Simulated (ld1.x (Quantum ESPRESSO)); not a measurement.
# Potentials for Eu that differ in a few settings, part 2 of 2

Aim: generate and test one potential in full, then change a few of its settings and see what happens to hardness, ghosts and transferability.

ld1.x (Quantum ESPRESSO) 7.5; first potential PBE, scalar-relativistic. The steps go on from the part before.

### Step 6. Changed: core correction Bessel-smoothed model core, default radius …

In full, the change is: core correction Bessel-smoothed model core, default radius (core density twice the valence density) (was Bessel-smoothed model core inside 1.82 bohr); augmentation PSQ, radius 1.25 bohr.

The input, Eu.in:

```
 &input
   title='Eu', zed=63., rel=1, dft='PBE', iswitch=3,
   config='[Xe] 4f7 5d0 6s2 6p0',
   nld=4, rlderiv=4.75, eminld=-5.0, emaxld=5.0, deld=0.02
 /
 &inputp
   pseudotype=3, lpaw=.true., tm=.true., lloc=-2, rcloc=2.65,
   nlcc=.true., new_core_ps=.true.,
   which_augfun='PSQ', rmatch_augfun=1.25,
   file_pseudopw='Eu.UPF', file_wfcaegen='ae.wfc', file_wfcncgen='nc.wfc', file_beta='beta', file_chi='chi', file_wfcusgen='us.wfc'
 /
8
5S  1  0   2.00   0.00  1.75  2.00  0.0
6S  2  0   2.00   0.00  1.75  2.00  0.0
5P  2  1   6.00   0.00  2.15  2.40  0.0
6P  3  1   0.00   0.00  2.15  2.40  0.0
5D  3  2   0.00   0.00  3.65  4.40  0.0
5D  3  2   0.00   0.50  3.65  4.40  0.0
4F  4  3   7.00   0.00  1.40  1.65  0.0
4F  4  3   0.00   0.20  1.40  1.65  0.0
 &test
   configts(1)='4f7 5s2 5p6 5d0 6s2 6p0'
 /
```

Run with:

```
$ ld1.x < Eu.in > Eu.out
```

Output in Eu.out (without the banner and most projector matrices):

```text
     Program LD1 v.7.5
     [... all-electron run as in step 2 ...]


     --------------------- Generating PAW atomic setup --------------------

      Generating local potential from pseudized AE potential:
      Matching radius rcloc =   2.6500
      Enforcing V''(0)=0 (lloc=-2)

      Local pseudo, rcloc= 2.669 Estimated cut-off energy=     4.53 Ry

      Computing core charge for nlcc:

       r > 0.87 : true rho core
      Core charge pseudized with two Bessel functions
      Integrated core pseudo-charge :  25.63
      Wfc-us  5S rcutus= 1.978  Estimated cut-off energy=    13.66 Ry
      Wfc-us  6S rcutus= 1.978  Estimated cut-off energy=    26.27 Ry
      Wfc-us  5P rcutus= 2.415  Estimated cut-off energy=    14.45 Ry
      Wfc-us  6P rcutus= 2.415  Estimated cut-off energy=    26.05 Ry
      Wfc-us  5D rcutus= 4.401  Estimated cut-off energy=     5.98 Ry
      Wfc-us  5D rcutus= 4.401  Estimated cut-off energy=    11.31 Ry
      Wfc-us  4F rcutus= 1.660  Estimated cut-off energy=    57.82 Ry
      Wfc-us  4F rcutus= 1.660  Estimated cut-off energy=    68.05 Ry

     Required augmentation: PSQ   radius:    1.250000

     Q pseudized with Bessel functions
     Expected ecutrho=     355.5208 due to l1=  3   l2=  3

     Estimated PAW energy = -641.978197 Ryd

     The PAW screened D coefficients
    -1.18222    -0.23394     0.00000     0.00000     0.00000     0.00000
     0.00000     0.00000
    -0.23394    -0.10486     0.00000     0.00000     0.00000     0.00000
     0.00000     0.00000
     0.00000     0.00000    -1.59154    -0.35237     0.00000     0.00000
     0.00000     0.00000
     0.00000     0.00000    -0.35237    -0.17558     0.00000     0.00000
     0.00000     0.00000
     0.00000     0.00000     0.00000     0.00000    -0.14608    -0.03352
     0.00000     0.00000
     0.00000     0.00000     0.00000     0.00000    -0.03352    -0.79600
     0.00000     0.00000
     0.00000     0.00000     0.00000     0.00000     0.00000     0.00000
    -2.70474    -1.29510
     0.00000     0.00000     0.00000     0.00000     0.00000     0.00000
    -1.29510    -0.63552

     The PAW descreened D coefficients (US)
    -3.48425    -1.00442     0.00000     0.00000     0.00000     0.00000
     0.00000     0.00000
    -1.00442    -0.36895     0.00000     0.00000     0.00000     0.00000
     0.00000     0.00000
     0.00000     0.00000    -1.70697    -0.59200     0.00000     0.00000
     0.00000     0.00000
     0.00000     0.00000    -0.59200    -0.30854     0.00000     0.00000
     0.00000     0.00000
     0.00000     0.00000     0.00000     0.00000     0.55886     0.00278
     0.00000     0.00000
     0.00000     0.00000     0.00000     0.00000     0.00278    -1.86700
     0.00000     0.00000
     0.00000     0.00000     0.00000     0.00000     0.00000     0.00000
    -1.45445    -0.59914
     0.00000     0.00000     0.00000     0.00000     0.00000     0.00000
    -0.59914    -0.24753

     ------------------- End of pseudopotential generation -------------------

     [... all-electron run as in step 2 ...]


     Computing logarithmic derivative in   4.77376
     Computing logarithmic derivative in   4.77376
     Computing the partial wave expansion
     R is outside the sphere for l=    0 j= 0.00
     R is outside the sphere for l=    0 j= 0.00
     R is outside the sphere for l=    1 j= 0.00
     R is outside the sphere for l=    1 j= 0.00
     R is outside the sphere for l=    2 j= 0.00
     R is outside the sphere for l=    2 j= 0.00
     R is outside the sphere for l=    3 j= 0.00
     R is outside the sphere for l=    3 j= 0.00

     ---------------------- Testing the pseudopotential ----------------------

     Eu
     scalar relativistic calculation

     atomic number is 63.00   valence charge is 17.00
     dft = SLA  PW   PBX  PBC   lsd =0 sic =0 latt =0  beta=0.20 tr2=1.0E-14
     mesh =1261 r(mesh) = 100.16965 xmin = -7.00 dx = 0.01250

     n l     nl             e AE (Ry)        e PS (Ry)    De AE-PS (Ry)
     4 3     4F   1( 7.00)       -0.19965       -0.19974        0.00009
     1 0     5S   1( 2.00)       -3.28277       -3.28284        0.00007
     2 1     5P   1( 6.00)       -1.74730       -1.74737        0.00007
     3 2     5D   1( 0.00)       -0.11443       -0.11446        0.00004
     2 0     6S   1( 2.00)       -0.26626       -0.26629        0.00003
     3 1     6P   1( 0.00)       -0.08792       -0.08794        0.00002

     eps = 7.6E-15  iter =  6

     Etot =  -21688.134433 Ry,  -10844.067217 Ha, -295082.101508 eV
     Etotps =  -641.978205 Ry,    -320.989102 Ha,   -8734.558445 eV

     Ekin =     369.545520 Ry,     184.772760 Ha,    5027.922938 eV
     Encl =    -704.759019 Ry,    -352.379510 Ha,   -9588.734940 eV
     Ehrt =     177.234322 Ry,      88.617161 Ha,    2411.395795 eV
     Ecxc =    -483.999027 Ry,    -241.999514 Ha,   -6585.142238 eV
     (Ecc =     -90.912206 Ry,     -45.456103 Ha,   -1236.923579 eV)

     ---------------------- End of pseudopotential test ----------------------
```

Run time: 3.1 s. Hardware: 1 thread, shared host. (Generation and the later configuration tests together.)

The test run was repeated on this file; only its results are given.

Energies count from the reference configuration 4f7 5s2 5p6 5d0 6s2 6p0; the error is all-electron less pseudo. A star marks tests that logged a warning.

```csv
valence configuration,charge,ΔE all-electron (eV),error AE − PS (meV)
4f7 5s2 5p6 5d0 6s1 6p0,+1,6.019,-2.8
4f7 5s2 5p6 5d0 6s0 6p0,+2,17.254,-7.7
4f6 5s2 5p6 5d0 6s0 6p0 *,+3,41.656,-156
4f7 5s1 5p6 5d0 6s2 6p0,+1,50.216,-37
4f7 5s2 5p6 5d0 6s0 6p1,+1,9.228,-4.1
4f7 5s2 5p6 5d0 6s0 6p2,0,5.130,-2.6
4f7 5s2 5p6 5d1 6s1 6p0,0,2.161,+3.6
```

Against the first potential, the loose cutoff stays at 50 Ry, the largest error in the tests that it solved is -156 meV (4f6 5s2 5p6 5d0 6s0 6p0) and there is no bound ghost. The cutoff and ghost tests hold the potential at its reference, so a core or compensation setting can't move them.

### Step 7. Variant: waves 4f (bound): rcut 1.40, rcutus 2.42 bohr; 4f channel at 0.2 Ry: rcut 1.40, rcutus …

In full, the change is: waves 4f (bound): rcut 1.40, rcutus 2.42 bohr; 4f channel at 0.2 Ry: rcut 1.40, rcutus 2.42 bohr; core correction Bessel-smoothed model core, default radius (core density twice the valence density) (was Bessel-smoothed model core inside 1.82 bohr).

Eu.in, as its differences from that of step 6:

```diff
@@ -8,3 +8,3 @@
    nlcc=.true., new_core_ps=.true.,
-   which_augfun='PSQ', rmatch_augfun=1.25,
+   which_augfun='GAUSS', rmatch_augfun=1.30,
    file_pseudopw='Eu.UPF', file_wfcaegen='ae.wfc', file_wfcncgen='nc.wfc', file_beta='beta', file_chi='chi', file_wfcusgen='us.wfc'
@@ -18,4 +18,4 @@
 5D  3  2   0.00   0.50  3.65  4.40  0.0
-4F  4  3   7.00   0.00  1.40  1.65  0.0
-4F  4  3   0.00   0.20  1.40  1.65  0.0
+4F  4  3   7.00   0.00  1.40  2.42  0.0
+4F  4  3   0.00   0.20  1.40  2.42  0.0
  &test
```

Run with:

```
$ ld1.x < Eu.in > Eu.out
```

The output, Eu.out (without the banner and most projector matrices):

```text
     Program LD1 v.7.5
     [... all-electron run as in step 2 ...]


     --------------------- Generating PAW atomic setup --------------------

      Generating local potential from pseudized AE potential:
      Matching radius rcloc =   2.6500
      Enforcing V''(0)=0 (lloc=-2)

      Local pseudo, rcloc= 2.669 Estimated cut-off energy=     4.53 Ry

      Computing core charge for nlcc:

       r > 0.87 : true rho core
      Core charge pseudized with two Bessel functions
      Integrated core pseudo-charge :  25.63
      Wfc-us  5S rcutus= 1.978  Estimated cut-off energy=    13.66 Ry
      Wfc-us  6S rcutus= 1.978  Estimated cut-off energy=    26.27 Ry
      Wfc-us  5P rcutus= 2.415  Estimated cut-off energy=    14.45 Ry
      Wfc-us  6P rcutus= 2.415  Estimated cut-off energy=    26.05 Ry
      Wfc-us  5D rcutus= 4.401  Estimated cut-off energy=     5.98 Ry
      Wfc-us  5D rcutus= 4.401  Estimated cut-off energy=    11.31 Ry
      Wfc-us  4F rcutus= 2.415  Estimated cut-off energy=    27.66 Ry
      Wfc-us  4F rcutus= 2.415  Estimated cut-off energy=    46.81 Ry

     Required augmentation: GAUSS   radius:    1.300000
     Message from routine us2paw:
     GAUSS augmentation functions are ususally harder than BESSEL; use BESSEL instead unless you have discontinuity in local potential

     Estimated PAW energy = -641.978196 Ryd

     The PAW screened D coefficients
    -1.18222    -0.23394     0.00000     0.00000     0.00000     0.00000
     0.00000     0.00000
    -0.23394    -0.10486     0.00000     0.00000     0.00000     0.00000
     0.00000     0.00000
     0.00000     0.00000    -1.59154    -0.35237     0.00000     0.00000
     0.00000     0.00000
     0.00000     0.00000    -0.35237    -0.17558     0.00000     0.00000
     0.00000     0.00000
     0.00000     0.00000     0.00000     0.00000    -0.14608    -0.03352
     0.00000     0.00000
     0.00000     0.00000     0.00000     0.00000    -0.03352    -0.79600
     0.00000     0.00000
     0.00000     0.00000     0.00000     0.00000     0.00000     0.00000
    -0.67047    -1.00733
     0.00000     0.00000     0.00000     0.00000     0.00000     0.00000
    -1.00733    -4.55100

     The PAW descreened D coefficients (US)
    -3.95711    -1.09262     0.00000     0.00000     0.00000     0.00000
     0.00000     0.00000
    -1.09262    -0.38382     0.00000     0.00000     0.00000     0.00000
     0.00000     0.00000
     0.00000     0.00000    -1.23451    -0.84775     0.00000     0.00000
     0.00000     0.00000
     0.00000     0.00000    -0.84775    -0.45212     0.00000     0.00000
     0.00000     0.00000
     0.00000     0.00000     0.00000     0.00000     4.16242    -1.87711
     0.00000     0.00000
     0.00000     0.00000     0.00000     0.00000    -1.87711    -8.73121
     0.00000     0.00000
     0.00000     0.00000     0.00000     0.00000     0.00000     0.00000
     3.83638    -0.13375
     0.00000     0.00000     0.00000     0.00000     0.00000     0.00000
    -0.13375    -6.71504

     ------------------- End of pseudopotential generation -------------------

     [... all-electron run as in step 2 ...]


     Computing logarithmic derivative in   4.77376
     Computing logarithmic derivative in   4.77376
     Computing the partial wave expansion
     R is outside the sphere for l=    0 j= 0.00
     R is outside the sphere for l=    0 j= 0.00
     R is outside the sphere for l=    1 j= 0.00
     R is outside the sphere for l=    1 j= 0.00
     R is outside the sphere for l=    2 j= 0.00
     R is outside the sphere for l=    2 j= 0.00
     R is outside the sphere for l=    3 j= 0.00
     R is outside the sphere for l=    3 j= 0.00

     ---------------------- Testing the pseudopotential ----------------------

     Eu
     scalar relativistic calculation

     atomic number is 63.00   valence charge is 17.00
     dft = SLA  PW   PBX  PBC   lsd =0 sic =0 latt =0  beta=0.20 tr2=1.0E-14
     mesh =1261 r(mesh) = 100.16965 xmin = -7.00 dx = 0.01250

     n l     nl             e AE (Ry)        e PS (Ry)    De AE-PS (Ry)
     4 3     4F   1( 7.00)       -0.19965       -0.19972        0.00007
     1 0     5S   1( 2.00)       -3.28277       -3.28284        0.00007
     2 1     5P   1( 6.00)       -1.74730       -1.74736        0.00006
     3 2     5D   1( 0.00)       -0.11443       -0.11447        0.00004
     2 0     6S   1( 2.00)       -0.26626       -0.26629        0.00003
     3 1     6P   1( 0.00)       -0.08792       -0.08794        0.00002

     eps = 8.8E-15  iter =  8

     Etot =  -21688.134433 Ry,  -10844.067217 Ha, -295082.101508 eV
     Etotps =  -641.978209 Ry,    -320.989104 Ha,   -8734.558502 eV

     Ekin =     369.546600 Ry,     184.773300 Ha,    5027.937632 eV
     Encl =    -704.760255 Ry,    -352.380127 Ha,   -9588.751753 eV
     Ehrt =     177.234541 Ry,      88.617271 Ha,    2411.398779 eV
     Ecxc =    -483.999095 Ry,    -241.999548 Ha,   -6585.143159 eV
     (Ecc =     -90.912206 Ry,     -45.456103 Ha,   -1236.923579 eV)

     ---------------------- End of pseudopotential test ----------------------
```

It took 2 s on 1 thread, shared host. (Generation and the later configuration tests together.)

The test run was repeated on this file; only its results are given.

5 tests gave no usable energy difference (4f6 5s2 5p6 5d0 6s0 6p0; 4f7 5s1 5p6 5d0 6s2 6p0; 4f7 5s2 5p6 5d0 6s0 6p1; 4f7 5s2 5p6 5d0 6s0 6p2; others); the test run stopped with "negative rho".

Energies count from the reference configuration 4f7 5s2 5p6 5d0 6s2 6p0; the error is all-electron less pseudo.

```tsv
valence configuration	charge	ΔE all-electron (eV)	error AE − PS (meV)
4f7 5s2 5p6 5d0 6s1 6p0	+1	6.019	-2.8
4f7 5s2 5p6 5d0 6s0 6p0	+2	17.254	-7.6
```

Compared with the first run, the loose cutoff goes from 50 Ry to 21 Ry, the largest error in the tests that it solved is -7.6 meV (4f7 5s2 5p6 5d0 6s0 6p0) and there is no bound ghost.

### Step 8. Comparison

This closing draws on all 2 parts.

Cutoffs, loose and tight: the cutoffs (Ry, on a coarse ladder) from which the occupation-weighted sum of valence levels, in a spherical-Bessel basis at the reference potential, stays within 10 and 1 mRy of its value at 400 Ry; empty and scattering waves don't count. The number of plane waves in a given cell goes as the cutoff to the power 3/2; it is given for the loose cutoff, relative to the first potential. Test errors are all-electron less pseudo. The phase difference is the largest within 1 Ry of zero, over the channels with partial waves.

```tsv
change	outcome	cutoff, loose	cutoff, tight	plane waves, relative	bound ghosts	largest test error (meV)	phase difference near zero (rad)	lowest overlap eigenvalue (Bessel basis)
first potential	generated	50 Ry	80 Ry	1.00	none	-7.3 (5 tests unsolved)	0.131	0.120
core correction Bessel-smoothed model core, default radius (core density twice the valence density) (was Bessel-smoothed model core inside 1.82 bohr); augmentation PSQ, radius 1.25 bohr	generated	50 Ry	80 Ry	1.00	none	-156	0.131	0.120
waves 4f (bound): rcut 1.40, rcutus 2.42 bohr; 4f channel at 0.2 Ry: rcut 1.40, rcutus 2.42 bohr; core correction Bessel-smoothed model core, default radius (core density twice the valence density) (was Bessel-smoothed model core inside 1.82 bohr)	generated	21 Ry	35 Ry	0.27	none	-7.6 (5 tests unsolved)	0.131	0.094
```

**Reading.** The softest is the variant "waves 4f (bound): rcut 1.40, rcutus 2.42 bohr; 4f channel at 0.2 Ry: rcut 1.40 …", at 21 Ry; the highest cutoff read, 50 Ry, costs 3.7 times the plane waves.

The first potential by itself. The worst unpolarised test, 4f7 5s2 5p6 5d0 6s0 6p0, is off by 7.3 meV on 17.3 eV; by total energies transferability rates as good where solved. The test run broke off, so later configurations gave nothing; the verdict rests on few tests. By its cutoff, 50 Ry for the looser tolerance, it is of middling hardness. The slowest occupied level is 4f: taken alone it needs 55 Ry to come within 1 mRy, against 15 Ry for 6s.
